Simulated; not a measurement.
# GaH3F− ([GaFH3]-): levels of theory compared

We compute a comparison of 6 runs (HF/STO-3G, B2PLYP/STO-3G, BLYP/STO-3G, HSE06/STO-3G, wB97X/STO-3G, CCSDT/STO-3G) of GaH3F− ([GaFH3]-). 

The calculation is run with an electronic-structure code.

15 further runs of the same task are left out: 14 that didn't finish, 1 set aside as unsound or not needed.

## 1. Starting point

The species is GaH3F− (5 atoms), meant as a singlet with charge -1. SMILES: `[H][Ga-]([H])([H])[F]`. The H5–Ga1 distance was set to 2.332 Å, away from the relaxed value. At this shape a bond of the SMILES string is far longer than usual.

Bond lengths: Ga1–F2 1.780 Å, Ga1–H3 1.555 Å, Ga1–H4 1.553 Å. Angles: F2–Ga1–H3 106.3°, F2–Ga1–H4 106.5°, H3–Ga1–H4 112.2°.

## 2. The energy at HF/STO-3G (run 1)

in.yaml

```yaml
crystal:
  periodic: [false, false, false]
  atoms:
    - {symbol: Ga, position_ang: [0.370446, 0.645397, 0.132413]}
    - {symbol: F, position_ang: [0.384166, 0.625567, 1.911953]}
    - {symbol: H, position_ang: [1.859116, 0.656147, -0.315547]}
    - {symbol: H, position_ang: [-0.379604, 1.938687, -0.289677]}
    - {symbol: H, position_ang: [-0.745820, -1.288010, -0.541120]}
basis:
  gaussian:
    orbitals: STO-3G
total_charge: -1
hamiltonian:
  xc: hf
accuracy: high
```

The run is started by

```console
$ dft run in.yaml --threads 1 --pin off --max-ram 2610MiB --events-out events.jsonl --progress --plain --runs-dir runs
```

What it wrote:

```text
Warning: RAYON_NUM_THREADS=1 ignored (pool sized by the plan → 1); use --threads N
Functional definition: HF
  name "HF"
  exchange = exact_x
  correlation = 0
384 factors; integrals over basis functions are off by at most 6.7e-9 eV
mean field evaluation 1: about -54433.0247 eV, gradient 1.3e1 eV
mean field evaluation 2: about -54433.0674 eV, gradient 1.3e1 eV
mean field evaluation 4: about -54434.5052 eV, gradient 1.4e0 eV
mean field evaluation 8: about -54434.5322 eV, gradient 1.0e-1 eV
mean field -54434.53244692 eV, -2000.4321703730 hartree, gradient 1.5e-8 eV, S^2 0.000000; 0 other end points of the search recorded, 0 dependent functions left out
reference -54434.53244692 eV, -2000.4321703730 hartree; 22, 22 occupied and 4, 4 virtual orbitals, 384 factors
Total energy: -54434.53244692 eV, -2000.4321703730 hartree
```

Run time: 0.18 s. Hardware: 1 thread of Arm Neoverse V1, shared host.

## 3. A single-point energy at B2PLYP/STO-3G (run 2)

molecule.yaml

```yaml
crystal:
  periodic: [false, false, false]
  atoms:
    - {symbol: Ga, position_ang: [0.370446, 0.645397, 0.132413]}
    - {symbol: F, position_ang: [0.384166, 0.625567, 1.911953]}
    - {symbol: H, position_ang: [1.859116, 0.656147, -0.315547]}
    - {symbol: H, position_ang: [-0.379604, 1.938687, -0.289677]}
    - {symbol: H, position_ang: [-0.745820, -1.288010, -0.541120]}
basis:
  gaussian:
    orbitals: STO-3G
correlation:
  frozen_orbitals: {F: 1, Ga: 9, H: 0}
accuracy: high
hamiltonian:
  xc: {name: B2PLYP}
total_charge: -1
```

The run is started by

```console
$ dft run molecule.yaml --threads 1 --pin off --max-ram 2610MiB --events-out events.jsonl --progress --plain --runs-dir runs
```

What it wrote, cut to the lines that bear on the results:

```text
Warning: RAYON_NUM_THREADS=1 ignored (pool sized by the plan → 1); use --threads N
Functional definition: B2PLYP
  name "B2PLYP"
[...]
384 factors; integrals over basis functions are off by at most 6.7e-9 eV
[...]
mean field -54469.17235223 eV, -2001.7051634133 hartree, gradient 6.6e-8 eV, S^2 0.000000; 2 other end points of the search recorded, 0 dependent functions left out; unrestricted orbitals would lower it
10 core orbitals not correlated: weight in the atoms' cores, before any rotation towards them, 1.000 or more for the frozen orbitals, at most 0.000 for the correlated occupied ones
reference -54469.17236951 eV, -2001.7051640485 hartree; 12, 12 occupied and 4, 4 virtual orbitals, 384 factors
second order -4.01693771 eV of doubles, -0.00000000 eV of singles
Total energy: -54470.25694269 eV, -2001.7450213777 hartree
```

It took 3.6 s on 1 thread of Arm Neoverse V1, shared host; peak memory 0.098 GiB.

Run 3 isn't shown in full; the table further down has it.

## 4. A single-point energy at HSE06/STO-3G (run 4)

Edit in.yaml of step 2 so:

```diff
@@ -13,3 +13,3 @@
 hamiltonian:
-  xc: hf
+  xc: hse06
 accuracy: high
```

The run is started by

```console
$ dft run in.yaml --threads 1 --pin off --max-ram 2610MiB --events-out events.jsonl --progress --plain --runs-dir runs
```

What it wrote:

```text
Warning: RAYON_NUM_THREADS=1 ignored (pool sized by the plan → 1); use --threads N
Functional definition: HSE06
  name "HSE06"
  parameter a = 0.25
  parameter omega = 0.11/bohr
  exchange = pbe_x - a*pbe_x_sr(omega) + a*exact_x_sr(omega)
  correlation = pbe_c
384 factors; integrals over basis functions are off by at most 6.7e-9 eV
57 factors; integrals over basis functions are off by at most 4.6e-10 eV
mean field evaluation 1: about -53945.4367 eV, gradient 3.6e2 eV
mean field evaluation 2: about -54313.1138 eV, gradient 2.0e2 eV
mean field evaluation 4: about -54448.8409 eV, gradient 9.0e1 eV
mean field evaluation 8: about -54474.7976 eV, gradient 6.0e0 eV
mean field evaluation 16: about -54474.9607 eV, gradient 3.0e-3 eV
mean field evaluation 32: about -54474.9607 eV, gradient 4.3e-8 eV
mean field -54474.96074899 eV, -2001.9178830709 hartree, gradient 4.3e-8 eV, S^2 0.000000; 2 other end points of the search recorded, 0 dependent functions left out
reference -54474.96075086 eV, -2001.9178831394 hartree; 22, 22 occupied and 4, 4 virtual orbitals, 384 factors
Total energy: -54474.96075086 eV, -2001.9178831394 hartree
```

Wall time 2.3 s (1 thread of Arm Neoverse V1, shared host); peak memory 0.095 GiB.

Run 5 isn't shown in full; the table further down has it.

## 5. A single-point energy at CCSDT/STO-3G (run 6)

job.yaml

```yaml
crystal:
  periodic: [false, false, false]
  atoms:
    - {symbol: Ga, position_ang: [0.370446, 0.645397, 0.132413]}
    - {symbol: F, position_ang: [0.384166, 0.625567, 1.911953]}
    - {symbol: H, position_ang: [1.859116, 0.656147, -0.315547]}
    - {symbol: H, position_ang: [-0.379604, 1.938687, -0.289677]}
    - {symbol: H, position_ang: [-0.745820, -1.288010, -0.541120]}
basis:
  gaussian:
    orbitals: STO-3G
total_charge: -1
correlation:
  method: ccsdt
  frozen_orbitals: {F: 1, Ga: 9, H: 0}
accuracy: high
scf:
  omitted_lower_state_checks: [cluster_reference, increment]
```

The run is started by

```console
$ dft run job.yaml --threads 1 --pin off --max-ram 2610MiB --events-out events.jsonl --progress --plain --runs-dir runs
```

What it wrote:

```text
Warning: RAYON_NUM_THREADS=1 ignored (pool sized by the plan → 1); use --threads N
[... 11 lines left out ...]
10 core orbitals not correlated: weight in the atoms' cores, before any rotation towards them, 1.000 or more for the frozen orbitals, at most 0.000 for the correlated occupied ones
[... 146 lines left out ...]
Total energy: -54437.96421128 eV, -2000.5582853870 hartree
Checks for a lower state left out: cluster_reference, increment
```

It took 2.4 s on 1 thread of Arm Neoverse V1, shared host.

## 6. The series

```
run          level  frozen core orbitals   energy (Eh)  wall time
  1      HF/STO-3G                     –  -2000.432170     0.18 s
  2  B2PLYP/STO-3G                    10  -2001.745021      3.6 s
  3    BLYP/STO-3G                     –  -2002.135283      2.5 s
  4   HSE06/STO-3G                     –  -2001.917883      2.3 s
  5   wB97X/STO-3G                     –  -2002.260589        9 s
  6   CCSDT/STO-3G                    10  -2000.558285      2.4 s
```

## 7. Results

| quantity | value |
| --- | --- |
| run 6: total energy | -2000.55829 Eh |
| run 6: correlation energy (10 core orbitals frozen) | -126.1 mEh |
| run 6: T1 diagnostic | 0.116 |

**Reading.** Totals of different functionals can't be ranked against each other. In runs 2, 6 the log says that unrestricted orbitals would lower the reference, so the values rest on an unstable closed-shell determinant (other closed-shell runs at this shape may share the fault). In runs 1, 2, 3, 4, 5, 6 the basis is minimal, so the values are rough. All runs together took 20 s, the longest 9 s.
